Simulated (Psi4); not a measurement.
# SnCl2F2 (SMILES [F][Sn]([F])([Cl])[Cl]): M06-2X/def2-SVP (core potential)

What is the energy change on altering one bond length of SnCl2F2 at M06-2X/def2-SVP (core potential)? 

The calculation is run with Psi4 1.11.

5 further runs of the same task are left out: 5 that didn't finish.

**1. Starting point**

SnCl2F2: 5 atoms, total charge 0, spin state singlet. SMILES: `[F][Sn]([F])([Cl])[Cl]`. The coordinates come from a PBE0-D4/def2-TZVP relaxation.

Bond lengths: F1–Sn2 1.887 Å, Sn2–F3 1.887 Å, Sn2–Cl4 2.271 Å, Sn2–Cl5 2.271 Å. Angles: F1–Sn2–F3 105.5°, F1–Sn2–Cl4 109.3°, F1–Sn2–Cl5 109.3°, F3–Sn2–Cl4 109.2°, F3–Sn2–Cl5 109.2°, Cl4–Sn2–Cl5 114.0°.

**2. Energy and forces at M06-2X/def2-SVP (core potential)**

run.py

```python
import psi4

psi4.set_memory(2200000000)
psi4.set_num_threads(1)
psi4.core.set_output_file('output.dat', False)

m = psi4.geometry("""
0 1
F     -0.136000    -0.318500     1.871500
Sn     0.031600    -0.036600     0.013600
F      1.509000    -1.080200    -0.523100
Cl    -1.837700    -0.793000    -1.030000
Cl     0.483000     2.154700    -0.373400
units angstrom
symmetry c1
""")

psi4.set_options({
    'puream': True,
    'e_convergence': 1e-09,
    'd_convergence': 1e-08,
    'scf_type': 'pk',
    'dft_radial_points': 99,
    'dft_spherical_points': 590,
})

result, w = psi4.gradient('m06-2x/def2-SVP', molecule=m, return_wfn=True)
psi4.oeprop(w, 'QUADRUPOLE', 'LOWDIN_CHARGES', 'DIPOLE')
print('gradient / Eh bohr^-1')
print(result.np.round(6))
print(f'energy = {w.energy():.10f} Eh')
for k, v in sorted(psi4.core.scalar_variables().items()):
    print(f'{k:45s} {v:18.10f}')
```

Run with:

```bash
$ python run.py
```

output.dat:

```text
[...]
    !!!  WARNING: ECP capability is in beta. Please check occupations closely.  !!!
[...]
  Running in c1 symmetry.
[...]
  Nuclear repulsion =  435.160608896010217
[...]
  Multiplicity = 1
[...]
  Nalpha       = 37
  Nbeta        = 37
[...]
    Number of basis functions: 90
[...]
   @RKS iter   1: -1333.77517999290831   -1.63845e+00   6.71386e-03 DIIS/ADIIS
[...]
   @RKS iter  12: -1333.91476117996353    1.13687e-12   4.02183e-09 DIIS
[...]
    Orbital Energies [Eh]
    ---------------------
    Doubly Occupied:
       1A   -102.674798     2A   -102.674767     3A    -25.242568
       4A    -25.242538     5A     -9.844861     6A     -9.844846
       7A     -7.570785     8A     -7.570776     9A     -7.565410
      10A     -7.565400    11A     -7.565395    12A     -7.565389
      13A     -5.440194    14A     -3.757279    15A     -3.755928
      16A     -3.755254    17A     -1.332652    18A     -1.318448
      19A     -1.274592    20A     -1.266789    21A     -1.266294
      22A     -1.239561    23A     -1.210013    24A     -0.953661
      25A     -0.938520    26A     -0.630563    27A     -0.543902
      28A     -0.535057    29A     -0.534778    30A     -0.510287
      31A     -0.503068    32A     -0.494600    33A     -0.466507
      34A     -0.435261    35A     -0.433480    36A     -0.426360
[...]
  @RKS Final Energy: -1333.91476117996353
   => Energetics <=
    Nuclear Repulsion Energy =            435.1606088960102170
    One-Electron Energy =               -2792.2889767414690141
    Two-Electron Energy =                1068.8109022283551894
    DFT Exchange-Correlation Energy =     -45.5972955628598129
    Empirical Dispersion Energy =           0.0000000000000000
    VV10 Nonlocal Energy =                  0.0000000000000000
    Total Energy =                      -1333.9147611799635342
[...]
  -Total Gradient:
     Atom            X                  Y                   Z
    ------   -----------------  -----------------  -----------------
       1        0.001057649162     0.001859295663    -0.012084546079
       2        0.000685912214    -0.000694968643     0.000775704665
       3       -0.009552897980     0.006757470882     0.003427847252
       4        0.010343975344     0.003999472245     0.005832682739
       5       -0.002337891146    -0.012120488430     0.002248343193
[...]
 Multipole Moments:
 ------------------------------------------------------------------------------------
     Multipole            Electronic (a.u.)      Nuclear  (a.u.)        Total (a.u.)
 ------------------------------------------------------------------------------------
 L = 1.  Multiply by 2.5417464519 to convert [e a0] to [Debye]
 Dipole X            :          7.7780672           -8.1149820           -0.3369148
 Dipole Y            :         -7.8713058            8.2122981            0.3409922
 Dipole Z            :          7.8498670           -8.1894410           -0.3395740
 Magnitude           :                                                    0.5874503
 L = 2.  Multiply by 1.3450342976 to convert [e a0^2] to [Debye ang]
 Quadrupole XX       :       -334.5993355          289.1253497          -45.4739858
 Quadrupole XY       :       -103.1994789          104.3595462            1.1600673
[...]
```

On the terminal:

```text
gradient / Eh bohr^-1
[[ 0.001058  0.001859 -0.012085]
 [ 0.000686 -0.000695  0.000776]
 [-0.009553  0.006757  0.003428]
 [ 0.010344  0.003999  0.005833]
 [-0.002338 -0.01212   0.002248]]
energy = -1333.9147611800 Eh
CURRENT ENERGY                                  -1333.9147611800
CURRENT REFERENCE ENERGY                        -1333.9147611800
DD SOLVATION ENERGY                                 0.0000000000
DFT FUNCTIONAL TOTAL ENERGY                     -1333.9147611800
DFT TOTAL ENERGY                                -1333.9147611800
DFT VV10 ENERGY                                     0.0000000000
DFT XC ENERGY                                     -45.5972955629
GRID ELECTRONS ALPHA                               37.0000085141
GRID ELECTRONS BETA                                37.0000085141
GRID ELECTRONS TOTAL                               74.0000170282
NUCLEAR REPULSION ENERGY                          435.1606088960
ONE-ELECTRON ENERGY                             -2792.2889767415
PCM POLARIZATION ENERGY                             0.0000000000
PE ENERGY                                           0.0000000000
SCF ITERATION ENERGY                            -1333.9147611800
SCF ITERATIONS                                     12.0000000000
SCF TOTAL ENERGY                                -1333.9147611800
TWO-ELECTRON ENERGY                              1068.8109022284
XC GRID RADIAL POINTS                              99.0000000000
XC GRID SPHERICAL POINTS                          590.0000000000
XC GRID TOTAL POINTS                           275602.0000000000
```

Wall time 19 s (1 thread of Intel Xeon 6975P-C (Granite Rapids), shared host); peak memory 0.93 GiB.

**3. The distorted shape: a single-point energy at M06-2X/def2-SVP (core potential)**

job.in

```
memory 2200 mb

molecule molecule1 {
  F      2.56890692     0.54160874     5.11428108
  Sn     2.88562502     1.07432253     1.60335892
  F      5.67750640    -0.89779565     0.58914291
  Cl    -3.47274970    -1.49855282    -1.94641791
  Cl     3.73864739     5.21527939     0.87203491
  units bohr
  symmetry c1
}

set basis def2-SVP
set puream true
set e_convergence 1e-09
set d_convergence 1e-08
set scf_type pk
set dft_radial_points 99
set dft_spherical_points 590

result, w = energy('m06-2x', return_wfn=True)
oeprop(w, 'MAYER_INDICES', 'DIPOLE', 'QUADRUPOLE')
```

Run with:

```bash
$ psi4 job.in job.out -n 1
```

job.out:

```text
[...]
    !!!  WARNING: ECP capability is in beta. Please check occupations closely.  !!!
[...]
  Running in c1 symmetry.
[...]
  Nuclear repulsion =  368.963089853878898
[...]
  Multiplicity = 1
[...]
  Nalpha       = 37
  Nbeta        = 37
[...]
    Number of basis functions: 90
[...]
   @RKS iter   1: -1333.44270188804603   -1.70388e+00   7.60710e-03 DIIS/ADIIS
[...]
   @RKS iter  20: -1333.74878397232033   -1.13687e-12   7.27305e-09 DIIS
[...]
    Orbital Energies [Eh]
    ---------------------
    Doubly Occupied:
       1A   -102.706137     2A   -102.603695     3A    -25.273141
       4A    -25.273113     5A     -9.876095     6A     -9.769113
       7A     -7.602142     8A     -7.596456     9A     -7.596260
      10A     -7.496715    11A     -7.489073    12A     -7.489066
      13A     -5.473059    14A     -3.790956    15A     -3.787331
      16A     -3.786661    17A     -1.362152    18A     -1.347771
      19A     -1.303018    20A     -1.298597    21A     -1.297175
      22A     -1.267644    23A     -1.239326    24A     -0.974319
      25A     -0.834300    26A     -0.651612    27A     -0.567926
      28A     -0.560075    29A     -0.552477    30A     -0.536693
      31A     -0.530756    32A     -0.510721    33A     -0.459576
      34A     -0.456609    35A     -0.340783    36A     -0.340747
[...]
  @RKS Final Energy: -1333.74878397232033
   => Energetics <=
    Nuclear Repulsion Energy =            368.9630898538788983
    One-Electron Energy =               -2659.6232244696129783
    Two-Electron Energy =                1002.4428929847537120
    DFT Exchange-Correlation Energy =     -45.5315423413401916
    Empirical Dispersion Energy =           0.0000000000000000
    VV10 Nonlocal Energy =                  0.0000000000000000
    Total Energy =                      -1333.7487839723205525
[...]
 Multipole Moments:
 ------------------------------------------------------------------------------------
     Multipole            Electronic (a.u.)      Nuclear  (a.u.)        Total (a.u.)
 ------------------------------------------------------------------------------------
 L = 1.  Multiply by 2.5417464519 to convert [e a0] to [Debye]
 Dipole X            :         25.0826517          -24.0596858            1.0229659
 Dipole Y            :         -0.7785405            1.7603744            0.9818339
 Dipole Z            :         17.4818810          -17.0911055            0.3907754
 Magnitude           :                                                    1.4707693
 L = 2.  Multiply by 1.3450342976 to convert [e a0^2] to [Debye ang]
 Quadrupole XX       :       -762.8803178          709.8120535          -53.0682643
 Quadrupole XY       :       -295.3538964          293.5152372           -1.8386593
[...]
```

Run time: 15 s. Hardware: 1 thread of Intel Xeon 6975P-C (Granite Rapids), shared host; peak memory 1.4 GiB.

**4. What came out**

Level: M06-2X/def2-SVP (core potential).

| quantity | value |
| --- | --- |
| first shape: total energy | -1333.91476 Eh |
| first shape: dipole moment | 1.49 D |
| first shape: HOMO energy | -11.48 eV |
| first shape: LUMO energy | -1.87 eV |
| first shape: HOMO–LUMO gap | 9.61 eV |
| first shape: largest force on an atom | 0.645 eV/Å |
| distorted shape: total energy | -1333.74878 Eh |
| distorted shape: dipole moment | 3.74 D |
| distorted shape: HOMO energy | -8.92 eV |
| distorted shape: LUMO energy | -5.82 eV |
| distorted shape: HOMO–LUMO gap | 3.11 eV |
| energy change with the Sn2–Cl4 bond stretched from 2.271 to 4.087 Å | 4.516 eV |

In words: One bond (distorted shape) is far stretched, which a spin-restricted single reference describes badly; a broken-symmetry solution may lie lower. With the Sn2–Cl4 bond stretched from 2.271 to 4.087 Å the energy rises by 4.52 eV (436 kJ/mol). The first shape isn't relaxed at this level, so the change isn't measured from a minimum. A restricted reference can't describe the breaking bond well at this length. The largest force (first shape) is 0.65 eV/Å: the shape isn't a stationary point for this species at this level.
